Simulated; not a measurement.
# CH5BO3: vertical energies of changing the electron count from a Python script

The task is vertical energies of changing the electron count, for CH5BO3.

Program: the Python package of the program. Level of theory: CAM-B3LYP/def2-SVPD. These are calculated values, not measurements.

### 1 The structure

Bond lengths: C1–O2 1.360 Å, O2–B3 1.459 Å, B3–O4 1.425 Å, B3–O5 1.492 Å, C1–H6 1.187 Å, C1–H7 1.126 Å, C1–H8 1.071 Å, O4–H9 1.012 Å, O5–H10 0.964 Å. Angles: C1–O2–B3 108.7°, O2–C1–H6 111.0°, O2–C1–H7 114.1°, O2–C1–H8 112.1°, H6–C1–H7 106.6°, H6–C1–H8 105.4°, H7–C1–H8 107.1°, O2–B3–O4 124.2°, O2–B3–O5 119.0°, O4–B3–O5 116.6°, B3–O4–H9 109.9°, B3–O5–H10 103.9°.

No structure file is read: the coordinates are typed or built in the script.

### 2 The code

ip_ch5bo3.py reads:

```python
"""Vertical ionisation energy and electron affinity of CH5BO3."""

import dft


def energy(molecule, charge=0, unpaired=0):
    calc = (
        molecule.calculation()
        .basis(gaussian="def2-SVPD")
        .functional("CAM-B3LYP")
    )
    if charge:
        calc = calc.charge(charge)
    if unpaired:
        calc = calc.spin("collinear", total=unpaired)
    report = calc.run().report
    if report["published_state_doubts"]:
        print("  doubts:", report["published_state_doubts"])
    return report["free_energy_ev"]

GEOMETRY = """
C    -0.79760   -0.70180   -0.99040
O    -0.11350   -1.03750    0.13570
B     0.49450    0.16780    0.68940
O    -0.09600    0.96420    1.71360
O     1.87500    0.54100    0.26460
H    -1.66140    0.07530   -0.74790
H    -0.16030   -0.23560   -1.79370
H    -1.29010   -1.54600   -1.42940
H     0.09800    0.55930    2.62080
H     1.73450    1.16210   -0.45970
"""

geometry = dft.Crystal.molecule()
for line in GEOMETRY.strip().splitlines():
    symbol, *xyz = line.split()
    geometry = geometry.atom(symbol, [float(v) for v in xyz])

# delta-SCF style differences, no relaxation
parent = energy(geometry, 0, 0)
cation = energy(geometry, 1, 1)
print(f"E(N)   = {parent:.5f} eV")
print(f"E(N-1) = {cation:.5f} eV  (1 unpaired)")
print(f"vertical ionisation energy {cation - parent:.3f} eV")
anion = energy(geometry, -1, 1)
print(f"E(N+1) = {anion:.5f} eV  (1 unpaired)")
print(f"vertical electron affinity {parent - anion:.3f} eV" + ("" if anion < parent else " (unbound in this basis)"))
print(f"fundamental gap IP - EA = {cation + anion - 2 * parent:.3f} eV")
```

### 3 The input behind the calls

The package turns the script's settings into the engine's input (first run):

```yaml
crystal:
  periodic: [false, false, false]
  atoms:
    - { symbol: C, position_ang: [-0.7976, -0.7018, -0.9904] }
    - { symbol: O, position_ang: [-0.1135, -1.0375, 0.1357] }
    - { symbol: B, position_ang: [0.4945, 0.1678, 0.6894] }
    - { symbol: O, position_ang: [-0.096, 0.9642, 1.7136] }
    - { symbol: O, position_ang: [1.875, 0.541, 0.2646] }
    - { symbol: H, position_ang: [-1.6614, 0.0753, -0.7479] }
    - { symbol: H, position_ang: [-0.1603, -0.2356, -1.7937] }
    - { symbol: H, position_ang: [-1.2901, -1.546, -1.4294] }
    - { symbol: H, position_ang: [0.098, 0.5593, 2.6208] }
    - { symbol: H, position_ang: [1.7345, 1.1621, -0.4597] }
basis:
  gaussian:
    orbitals: def2-SVPD
hamiltonian:
  xc: cam_b3lyp
```

### 4 Running it

On the command line:

```sh
python ip_ch5bo3.py
```

What it wrote:

```text
E(N)   = -7929.80247 eV
E(N-1) = -7919.21539 eV  (1 unpaired)
vertical ionisation energy 10.587 eV
E(N+1) = -7928.98016 eV  (1 unpaired)
vertical electron affinity -0.822 eV (unbound in this basis)
fundamental gap IP - EA = 11.409 eV
```

It took 44 s on 1 thread of Arm Neoverse V1, shared host; peak memory 0.52 GiB.

### 5 What changed from run to run

The engine's inputs for the other runs:

Run 2, against run 1:

```diff
@@ -18,0 +19,4 @@
+magnetization:
+  spin_polarized: true
+  initial_magnetization: 1.0
+total_charge: 1.0
```

Run 3, against run 1:

```diff
@@ -18,0 +19,4 @@
+magnetization:
+  spin_polarized: true
+  initial_magnetization: 1.0
+total_charge: -1.0
```

Lines on the test bed's own set-up are left out of the output.

### 6 The engine's runs

One row for each of the 3 runs:

```
run             system  unpaired or total moment  energy (eV)  <S²>  SCF cycles  CPU time (s)
  1             CH5BO3                   not set   -7929.8025  0.00          17           5.7
  2  CH5BO3, charge +1                         1   -7919.2154  0.76          37            19
  3  CH5BO3, charge -1                         1   -7928.9802  0.75          35            19
```

Totals carry meaning only in balanced differences at one level of theory.

### 7 What came out

| quantity | value |
| --- | --- |
| vertical ionisation energy | 10.587 eV |
| vertical electron affinity | -0.822 eV |
| runs compared | 3 |

The ionisation energy is a difference of two total energies at the neutral geometry. The added electron isn't bound in this basis, so the negative affinity reflects the basis as much as the molecule. At this unrelaxed geometry removing an electron costs 10.59 eV and an added one is unbound in this basis (by 0.82 eV). Notes:
- The geometry is a force-field or estimated start, not a minimum of this method, and the basis set is short of its limit. All parts are taken at fixed geometry, without zero-point energy. At an unrelaxed start these energies can be a whole eV from those at the minimum, and a small affinity can change sign.
- A negative electron affinity means that the anion is unbound here; its size hangs on the basis and tends to about zero as the basis grows, and so does its part in any gap built on it.
